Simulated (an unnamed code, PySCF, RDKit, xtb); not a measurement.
# Isomers of BSiNH8O3, a sample narrowed down, part 3 of 3

A sample of isomers of BSiNH8O3 is drawn. Aim: find which of them has the lowest free energy at 298.15 K, then its properties. The sample is small against all isomers, and the most stable one of this formula need not be in it. One structure proposed beforehand is put among the starts (marked given), to see whether the search confirms or beats it.

xtb, the unnamed code and PySCF; isolated molecules.

### 15 Electronic excitations (TD-CAM-B3LYP/def2-SVPD)

An in-house driver calls PySCF's response routines at TD-CAM-B3LYP/def2-SVPD; it has no typed input.

Standard output:

```text
coarse grid: 11992 points
cycle   1  E = -599.0419821535  dE =  6.595e-01  |g| = 1.110e+00  |ddm| = 5.637e+00
cycle   2  E = -598.8951461787  dE =  1.468e-01  |g| = 1.454e+00  |ddm| = 2.831e+00
cycle   3  E = -599.2823113753  dE = -3.872e-01  |g| = 8.315e-02  |ddm| = 1.413e+00
cycle   4  E = -599.2831179933  dE = -8.066e-04  |g| = 5.710e-02  |ddm| = 2.059e-01
cycle   5  E = -599.2836944965  dE = -5.765e-04  |g| = 1.115e-02  |ddm| = 6.380e-02
cycle   6  E = -599.2837189701  dE = -2.447e-05  |g| = 2.103e-03  |ddm| = 2.375e-02
cycle   7  E = -599.2837200784  dE = -1.108e-06  |g| = 7.007e-04  |ddm| = 5.124e-03
final grid: 110728 points
cycle   8  E = -599.3801944300  dE = -3.756e-05  |g| = 3.557e-03  |ddm| = 8.309e-02
cycle   9  E = -599.3801946287  dE = -1.988e-07  |g| = 3.695e-03  |ddm| = 1.019e-02
cycle  10  E = -599.3801973176  dE = -2.689e-06  |g| = 2.658e-04  |ddm| = 3.449e-03
cycle  11  E = -599.3801973298  dE = -1.216e-08  |g| = 2.358e-04  |ddm| = 1.028e-03
cycle  12  E = -599.3801973402  dE = -1.039e-08  |g| = 3.804e-05  |ddm| = 3.081e-04
cycle  13  E = -599.3801973405  dE = -3.653e-10  |g| = 9.723e-06  |ddm| = 9.459e-05
converged SCF energy = -599.3801973405

Static polarisability (au): isotropic 62.926, principal 59.201 59.871 69.705

Singlet excitations
state   eV       nm        f      main configurations
  1   6.6083    187.6   0.00699   H->L 0.80, H->L+1 0.16
  2   7.4925    165.5   0.02090   H->L+1 0.70, H->L 0.14
  3   7.6052    163.0   0.05140   H-1->L 0.77
  4   7.7163    160.7   0.00254   H->L+2 0.56, H->L+4 0.15
  5   8.0263    154.5   0.05957   H->L+3 0.63, H->L+2 0.12
  6   8.0709    153.6   0.05265   H-3->L 0.25, H-1->L+1 0.16, H-2->L 0.12
  7   8.1379    152.4   0.00400   H->L+4 0.55, H->L+3 0.12
  8   8.2733    149.9   0.03968   H-1->L+1 0.17, H-3->L 0.17, H-1->L+2 0.12

Triplet excitations (Tamm-Dancoff, eV): 6.4904 7.3084 7.4161
```

The roots found:

| excited state | energy (eV) | strength |
| --- | --- | --- |
| 1 | 6.608 | 0.0070 |
| 2 | 7.492 | 0.0209 |
| 3 | 7.605 | 0.0514 |
| 4 | 7.716 | 0.0025 |
| 5 | 8.026 | 0.0596 |
| 6 | 8.071 | 0.0527 |
| 7 | 8.138 | 0.0040 |
| 8 | 8.273 | 0.0397 |

### 16 NMR shieldings (GIAO PBE0/pcSseg-1)

An in-house driver calls PySCF's response routines at GIAO PBE0/pcSseg-1; it has no typed input.

Standard output:

```text
coarse grid: 11992 points
cycle   1  E = -598.9714675171  dE =  6.588e-01  |g| = 1.156e+00  |ddm| = 3.174e+00
cycle   2  E = -598.6788688355  dE =  2.926e-01  |g| = 1.715e+00  |ddm| = 2.245e+00
cycle   3  E = -599.2119561057  dE = -5.331e-01  |g| = 1.385e-01  |ddm| = 1.577e+00
cycle   4  E = -599.2144804182  dE = -2.524e-03  |g| = 7.779e-02  |ddm| = 1.378e-01
cycle   5  E = -599.2154806613  dE = -1.000e-03  |g| = 1.298e-02  |ddm| = 5.606e-02
cycle   6  E = -599.2155155079  dE = -3.485e-05  |g| = 3.100e-03  |ddm| = 1.326e-02
cycle   7  E = -599.2155177780  dE = -2.270e-06  |g| = 7.815e-04  |ddm| = 3.221e-03
final grid: 110728 points
cycle   8  E = -599.2732746914  dE = -3.447e-05  |g| = 1.037e-02  |ddm| = 1.913e-02
cycle   9  E = -599.2732566923  dE =  1.800e-05  |g| = 1.449e-02  |ddm| = 1.449e-02
cycle  10  E = -599.2732938243  dE = -3.713e-05  |g| = 7.997e-04  |ddm| = 8.800e-03
cycle  11  E = -599.2732939544  dE = -1.300e-07  |g| = 2.966e-04  |ddm| = 9.810e-04
cycle  12  E = -599.2732939691  dE = -1.469e-08  |g| = 1.114e-04  |ddm| = 2.655e-04
cycle  13  E = -599.2732939713  dE = -2.225e-09  |g| = 2.033e-05  |ddm| = 7.535e-05
cycle  14  E = -599.2732939713  dE = -6.276e-11  |g| = 7.929e-06  |ddm| = 1.852e-05
converged SCF energy = -599.2732939713

GIAO shielding tensors (ppm)
atom      isotropic    diamagn.    paramagn.     s11        s22        s33       span
  0 B      110.042     190.824     -80.782    101.134    108.482    120.509     19.375
  1 N      210.683     319.332    -108.649    195.005    209.671    227.372     32.367
  2 O      257.055     395.599    -138.545    196.280    260.098    314.785    118.505
  3 O      269.590     386.630    -117.040    235.214    257.068    316.487     81.273
  4 O      259.973     393.296    -133.324    233.599    247.835    298.484     64.885
  5 Si     396.270     879.182    -482.913    365.219    388.258    435.332     70.113
  6 H       29.337      31.730      -2.393     23.762     24.516     39.732     15.970
  7 H       28.988      31.296      -2.309     24.361     25.056     37.546     13.185
  8 H       25.267      31.047      -5.781     15.494     21.822     38.483     22.989
  9 H       28.083      31.285      -3.203     24.637     27.806     31.805      7.168
 10 H       28.059      32.878      -4.819     24.901     27.973     31.303      6.402
 11 H       26.726      28.620      -1.894     23.214     24.014     32.948      9.734
 12 H       29.257      31.398      -2.141     21.581     24.671     41.519     19.938
 13 H       29.570      28.968       0.601     22.098     23.669     42.942     20.844
```

Isotropic shieldings, averaged over atoms that the bond graph makes equivalent (absolute, not shifts):

| atoms | shielding (ppm) |
| --- | --- |
| B1 | 110.0 |
| N2 | 210.7 |
| O3 | 257.1 |
| O4, O5 | 264.8 |
| Si6 | 396.3 |
| H7, H8, H9 | 27.86 |
| H10, H11 | 28.07 |
| H12 | 26.73 |
| H13, H14 | 29.41 |

### 17 The cation at the same geometry (PBE0/def2-SVPD)

File input.yaml:

```yaml
crystal:
  periodic: [false, false, false]
  atoms:
    - {symbol: B, position_ang: [-0.305569, -0.267863, -0.242811]}
    - {symbol: "N", position_ang: [0.263696, 1.187064, -0.761174]}
    - {symbol: O, position_ang: [-1.311946, -0.640019, -1.231108]}
    - {symbol: O, position_ang: [-2.332361, -1.245257, -3.651459]}
    - {symbol: O, position_ang: [0.070353, 0.069374, -3.325095]}
    - {symbol: Si, position_ang: [-0.960958, -1.136947, -2.736709]}
    - {symbol: H, position_ang: [1.077771, 1.490090, -0.227921]}
    - {symbol: H, position_ang: [-0.455741, 1.907533, -0.695371]}
    - {symbol: H, position_ang: [0.511656, 1.075359, -1.757083]}
    - {symbol: H, position_ang: [-0.775905, -0.068208, 0.870670]}
    - {symbol: H, position_ang: [0.696959, -0.987079, -0.232741]}
    - {symbol: H, position_ang: [-0.280612, -2.446377, -2.874330]}
    - {symbol: H, position_ang: [-3.049035, -0.662446, -3.381933]}
    - {symbol: H, position_ang: [0.443373, -0.071450, -4.200498]}
basis:
  gaussian:
    orbitals: def2-SVPD
total_charge: 1
hamiltonian:
  xc: pbe0
magnetization:
  spin_polarized: true
  initial_magnetization: 1
```

Run with:

```bash
dft run input.yaml --threads 2 --pin off --max-ram 6090MiB --events-out events.jsonl --progress --plain --runs-dir runs
```

Standard output, cut to the lines that bear on the results:

```text
Warning: RAYON_NUM_THREADS=2 ignored (pool sized by the plan → 2); use --threads N
Functional definition: PBE0
  name "PBE0"
[...]
1646 factors; their error is unknown
[...]
mean field -16290.63677321 eV, -598.6698592252 hartree, gradient 1.8e-5 eV, S^2 0.757133; 3 other end points of the search recorded, 0 dependent functions left out
reference -16290.63681532 eV, -598.6698607727 hartree; 29, 28 occupied and 168, 169 virtual orbitals, 1646 factors
Total energy: -16290.63681532 eV, -598.6698607727 hartree
```

It took 10 s on 2 threads of Intel Xeon 6975P-C (Granite Rapids), shared host; peak memory 0.78 GiB.

Difference from the parent: 9.51 eV.

### 18 The anion at the same geometry (PBE0/def2-SVPD)

File input.yaml:

```yaml
crystal:
  periodic: [false, false, false]
  atoms:
    - symbol: B
      position_ang: [-0.305569, -0.267863, -0.242811]
    - symbol: "N"
      position_ang: [0.263696, 1.187064, -0.761174]
    - symbol: O
      position_ang: [-1.311946, -0.640019, -1.231108]
    - symbol: O
      position_ang: [-2.332361, -1.245257, -3.651459]
    - symbol: O
      position_ang: [0.070353, 0.069374, -3.325095]
    - symbol: Si
      position_ang: [-0.960958, -1.136947, -2.736709]
    - symbol: H
      position_ang: [1.077771, 1.490090, -0.227921]
    - symbol: H
      position_ang: [-0.455741, 1.907533, -0.695371]
    - symbol: H
      position_ang: [0.511656, 1.075359, -1.757083]
    - symbol: H
      position_ang: [-0.775905, -0.068208, 0.870670]
    - symbol: H
      position_ang: [0.696959, -0.987079, -0.232741]
    - symbol: H
      position_ang: [-0.280612, -2.446377, -2.874330]
    - symbol: H
      position_ang: [-3.049035, -0.662446, -3.381933]
    - symbol: H
      position_ang: [0.443373, -0.071450, -4.200498]
basis:
  gaussian:
    orbitals: def2-SVPD
total_charge: -1
magnetization:
  spin_polarized: true
  initial_magnetization: 1
hamiltonian:
  xc: pbe0
scf:
  lower_state_search: off
```

Run with:

```bash
dft run input.yaml --threads 2 --pin off --max-ram 6090MiB --events-out events.jsonl --progress --plain --runs-dir runs
```

Standard output, cut to the lines that bear on the results:

```text
Warning: RAYON_NUM_THREADS=2 ignored (pool sized by the plan → 2); use --threads N
Functional definition: PBE0
  name "PBE0"
[...]
1646 factors; their error is unknown
[...]
mean field -16299.08826679 eV, -598.9804458857 hartree, gradient 1.2e-6 eV, S^2 0.750346; 0 other end points of the search recorded, 0 dependent functions left out
reference -16299.08830936 eV, -598.9804474501 hartree; 30, 29 occupied and 167, 168 virtual orbitals, 1646 factors
Total energy: -16299.08830936 eV, -598.9804474501 hartree
Checks for a lower state left out: stability, starts, cluster_reference, orbital_swaps, neighbouring_geometries, increment
```

Run time: 5.1 s. Hardware: 2 threads of Intel Xeon 6975P-C (Granite Rapids), shared host; peak memory 0.69 GiB.

Parent less the species with the added electron: -1.06 eV. The extra electron isn't bound at this geometry, so the number measures the basis, not the molecule.

### 19 The triplet at the same geometry (PBE0/def2-SVPD)

File input.yaml:

```yaml
basis:
  gaussian:
    orbitals: def2-SVPD
crystal:
  periodic: [false, false, false]
  atoms:
    - {symbol: B, position_ang: [-0.305569, -0.267863, -0.242811]}
    - {symbol: "N", position_ang: [0.263696, 1.187064, -0.761174]}
    - {symbol: O, position_ang: [-1.311946, -0.640019, -1.231108]}
    - {symbol: O, position_ang: [-2.332361, -1.245257, -3.651459]}
    - {symbol: O, position_ang: [0.070353, 0.069374, -3.325095]}
    - {symbol: Si, position_ang: [-0.960958, -1.136947, -2.736709]}
    - {symbol: H, position_ang: [1.077771, 1.490090, -0.227921]}
    - {symbol: H, position_ang: [-0.455741, 1.907533, -0.695371]}
    - {symbol: H, position_ang: [0.511656, 1.075359, -1.757083]}
    - {symbol: H, position_ang: [-0.775905, -0.068208, 0.870670]}
    - {symbol: H, position_ang: [0.696959, -0.987079, -0.232741]}
    - {symbol: H, position_ang: [-0.280612, -2.446377, -2.874330]}
    - {symbol: H, position_ang: [-3.049035, -0.662446, -3.381933]}
    - {symbol: H, position_ang: [0.443373, -0.071450, -4.200498]}
total_charge: 0
hamiltonian:
  xc: pbe0
magnetization:
  spin_polarized: true
  initial_magnetization: 2
```

Run with:

```bash
dft run input.yaml --threads 2 --pin off --max-ram 6090MiB --events-out events.jsonl --progress --plain --runs-dir runs
```

Standard output, cut to the lines that bear on the results:

```text
Warning: RAYON_NUM_THREADS=2 ignored (pool sized by the plan → 2); use --threads N
Functional definition: PBE0
  name "PBE0"
[...]
1646 factors; their error is unknown
[...]
mean field -16293.62812895 eV, -598.7797895209 hartree, gradient 1.3e-5 eV, S^2 2.006870; 8 other end points of the search recorded, 0 dependent functions left out
reference -16293.62817688 eV, -598.7797912826 hartree; 30, 28 occupied and 167, 169 virtual orbitals, 1646 factors
Total energy: -16293.62817688 eV, -598.7797912826 hartree
```

It took 14 s on 2 threads of Intel Xeon 6975P-C (Granite Rapids), shared host; peak memory 0.83 GiB.

It lies 6.52 eV above the singlet.

### 20 What came out

What follows sums up all 3 parts.

| quantity | value |
| --- | --- |
| lowest structure found | [NH3+][BH2-]O[SiH](O)O, singlet |
| next finalist | N[Si@H](O)O[BH2-][OH2+], singlet, 21.4 kcal/mol higher in G |
| share at equilibrium, among the finalists | 100.0 % |
| funnel | 76 starts, 69 minima at GFN2-xTB, 8 screening runs, 2 rescued, 4 relaxed, 4 ranked |
| dipole moment (PBE0/def2-SVPD) | 5.04 D |
| HOMO energy (PBE0/def2-SVPD) | -7.28 eV |
| LUMO energy (PBE0/def2-SVPD) | -0.03 eV |
| HOMO–LUMO gap (PBE0/def2-SVPD) | 7.24 eV |
| lowest excitation (TD-CAM-B3LYP/def2-SVPD) | 6.61 eV (f = 0.007) |
| strongest of the states computed, same level | 8.03 eV (f = 0.060) |
| lowest triplet excitation, same level, Tamm-Dancoff | 6.49 eV |
| vertical ionisation energy | 9.51 eV |
| vertical electron affinity | -1.06 eV (unbound: the value depends on the basis) |
| vertical triplet less singlet | +6.52 eV |

What this shows: The lowest structure found is `[NH3+][BH2-]O[SiH](O)O`. The margin of 21.4 kcal/mol over the next finalist is beyond the usual error of the last level; it says nothing of structures that weren't ranked. r2SCAN-D4/def2-SVP, PBE0-D4/def2-SVP, HF/def2-SVP and MP2/def2-SVP already put its bonding pattern lowest among the structures in one piece. A loose complex, N.OB(O)O[SiH3], lay -7.7 kcal/mol from the best structure in one piece at the screening level; it was neither relaxed nor ranked, and may be the true minimum. The search beats the structure proposed beforehand. Lowest found is not proven lowest: the search is finite, and each finalist counts with one conformer.
